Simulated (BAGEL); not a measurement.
# BF3 (SMILES FB(F)F): B3LYP/6-31G(d) (density fitting with qzvpp-jkfit, spherical functions)

What is the energy change on altering one bond length of BF3 at B3LYP/6-31G* (density fitting with qzvpp-jkfit, spherical functions)? 

The results are computed with BAGEL 1.2.2.

9 further runs of the same task are left out: 9 set aside as unsound or not needed.

### 1 The system as given

BF3: 4 atoms, total charge 0, spin state singlet. As SMILES, `FB(F)F`. The shape is that of a GFN2-xTB optimisation.

Bond lengths: B1–F2 1.301 Å, B1–F3 1.301 Å, B1–F4 1.301 Å. Angles: F2–B1–F3 120.0°, F2–B1–F4 120.0°, F3–B1–F4 120.0°.

### 2 A single-point energy at B3LYP/6-31G(d) (density fitting with qzvpp-jkfit, spherical functions)

Contents of job.json:

```json
{ "bagel" : [

{
  "title" : "molecule",
  "basis" : "6-31gs.json",
  "df_basis" : "qzvpp-jkfit",
  "angstrom" : true,
  "geometry" : [
    { "atom" : "B", "xyz" : [    0.000110,    0.000040,   -0.000210 ] },
    { "atom" : "F", "xyz" : [    1.300290,   -0.027650,    0.013460 ] },
    { "atom" : "F", "xyz" : [   -0.626240,    1.139760,   -0.017260 ] },
    { "atom" : "F", "xyz" : [   -0.674160,   -1.112140,    0.004010 ] }
  ]
},
{
  "title" : "ks",
  "xc_func" : "b3lyp",
  "charge" : 0
},
{
  "title" : "print",
  "file" : "orbitals.molden",
  "orbitals" : true
}

]}
```

The basis set 6-31G* is read from a file made from the Basis Set Exchange's data (not shown).

The run is started by

```console
$ BAGEL_NUM_THREADS=1 BAGEL job.json > job.out
```

What it wrote:

```text
* using 1 threads per process

  ===============================================================
  ===============================================================

  *** Geometry ***

  { "atom" : "B", "xyz" : [      0.000208,      0.000076,     -0.000397 ] },
  { "atom" : "F", "xyz" : [      2.457192,     -0.052251,      0.025436 ] },
  { "atom" : "F", "xyz" : [     -1.183422,      2.153834,     -0.032617 ] },
  { "atom" : "F", "xyz" : [     -1.273978,     -2.101640,      0.007578 ] },

  Number of auxiliary basis functions:      306

  Since a DF basis is specified, we compute 2- and 3-index integrals:
    o Being stored without compression. Storage requirement is 0.008 GB

  Number of basis functions:       56
  Number of electrons      :       32

    * METHOD: MOLECULE                             0.08

  *** Kohn-Sham DFT ***

    * Removing 6196 points whose weight is below 1.00e-10
    * Grid points: 53428

  === Nuclear Repulsion ===
   112.0111739615

       - DIIS with orbital gradients will be used.

  === KS iteration (b3lyp / 6-31gs.json) ===
      0       -305.73655030          0.18470874           0.10
      1       -301.88276537          0.22746572           0.09
      2       -313.50667290          0.17724706           0.08
      3       -324.32394866          0.03562653           0.08
      4       -324.44886302          0.02255196           0.08
      5       -324.50995767          0.01444283           0.08
      6       -324.53940619          0.00720351           0.08
      7       -324.54820699          0.00025741           0.08
      8       -324.54821813          0.00009592           0.07
      9       -324.54821951          0.00004506           0.08
     10       -324.54821988          0.00000739           0.08
     11       -324.54821990          0.00000165           0.08
     12       -324.54821990          0.00000076           0.08
     13       -324.54821990          0.00000008           0.08
     14       -324.54821990          0.00000001           0.08
     15       -324.54821990          0.00000000           0.08
    * SCF iteration converged.

    * Permanent dipole moment:
           (   -0.000379,    -0.000121,     0.000476) a.u.

    * METHOD: KS                                   1.43

    * METHOD: PRINT                                0.01

  ===============================================================
```

Wall time 1.6 s (1 thread of Arm Neoverse V1, shared host); peak memory 0.17 GiB.

### 3 The distorted shape

Contents of calc.json:

```json
{ "bagel" : [

{
  "title" : "molecule",
  "basis" : "6-31gs.json",
  "df_basis" : "qzvpp-jkfit",
  "angstrom" : true,
  "geometry" : [
    { "atom" : "B", "xyz" : [       0.094066,      -0.170924,       0.002348 ] },
    { "atom" : "F", "xyz" : [       1.394246,      -0.198614,       0.016018 ] },
    { "atom" : "F", "xyz" : [      -0.626240,       1.139760,      -0.017260 ] },
    { "atom" : "F", "xyz" : [      -0.580204,      -1.283104,       0.006568 ] }
  ]
},

{ "title" : "ks", "xc_func" : "b3lyp" },

{ "title" : "print", "file" : "orbitals.molden", "orbitals" : true }

]}
```

The basis set 6-31G* is read from a file made from the Basis Set Exchange's data (not shown).

The run is started by

```console
$ BAGEL_NUM_THREADS=1 BAGEL calc.json > calc.out
```

What it wrote:

```text
* using 1 threads per process

  ===============================================================
  ===============================================================

  *** Geometry ***

  { "atom" : "B", "xyz" : [      0.177759,     -0.323000,      0.004437 ] },
  { "atom" : "F", "xyz" : [      2.634743,     -0.375326,      0.030270 ] },
  { "atom" : "F", "xyz" : [     -1.183422,      2.153834,     -0.032617 ] },
  { "atom" : "F", "xyz" : [     -1.096427,     -2.424715,      0.012412 ] },

  Number of auxiliary basis functions:      306

  Since a DF basis is specified, we compute 2- and 3-index integrals:
    o Being stored without compression. Storage requirement is 0.008 GB

  Number of basis functions:       56
  Number of electrons      :       32

    * METHOD: MOLECULE                             0.08

  *** Kohn-Sham DFT ***

    * Removing 5938 points whose weight is below 1.00e-10
    * Grid points: 53686

  === Nuclear Repulsion ===
   106.9391102483

       - DIIS with orbital gradients will be used.

  === KS iteration (b3lyp / 6-31gs.json) ===
      0       -305.54415621          0.18041356           0.10
      1       -299.97528498          0.22969061           0.09
      2       -313.12062713          0.17429279           0.08
      3       -324.23411919          0.03824275           0.07
      4       -324.40611799          0.02522375           0.08
      5       -324.45929242          0.01882353           0.08
      6       -324.51061746          0.01040893           0.08
      7       -324.52965114          0.00068585           0.08
      8       -324.52974756          0.00004164           0.08
      9       -324.52974804          0.00000660           0.08
     10       -324.52974805          0.00000545           0.08
     11       -324.52974805          0.00000103           0.07
     12       -324.52974805          0.00000015           0.08
     13       -324.52974805          0.00000006           0.08
     14       -324.52974805          0.00000003           0.08
     15       -324.52974805          0.00000001           0.08
    * SCF iteration converged.

    * Permanent dipole moment:
           (   -0.153711,     0.278962,    -0.003737) a.u.

    * METHOD: KS                                   1.42

    * METHOD: PRINT                                0.01

  ===============================================================
```

Wall time 1.6 s (1 thread of Arm Neoverse V1, shared host); peak memory 0.17 GiB.

### 4 Outcome

At B3LYP/6-31G* (density fitting with qzvpp-jkfit, spherical functions):

| quantity | value |
| --- | --- |
| first shape: total energy | -324.54822 Eh |
| first shape: dipole moment | 0.00 D |
| first shape: HOMO energy | -11.23 eV |
| first shape: LUMO energy | 1.24 eV |
| first shape: HOMO–LUMO gap | 12.48 eV |
| distorted shape: total energy | -324.52975 Eh |
| distorted shape: dipole moment | 0.81 D |
| distorted shape: HOMO energy | -10.84 eV |
| distorted shape: LUMO energy | 0.40 eV |
| distorted shape: HOMO–LUMO gap | 11.24 eV |
| energy change with the B1–F3 bond stretched from 1.301 to 1.496 Å | 0.503 eV |

**Reading.** With the B1–F3 bond stretched from 1.301 to 1.496 Å the energy rises by 0.50 eV (48.5 kJ/mol). The first shape isn't relaxed at this level, so the change isn't measured from a minimum.
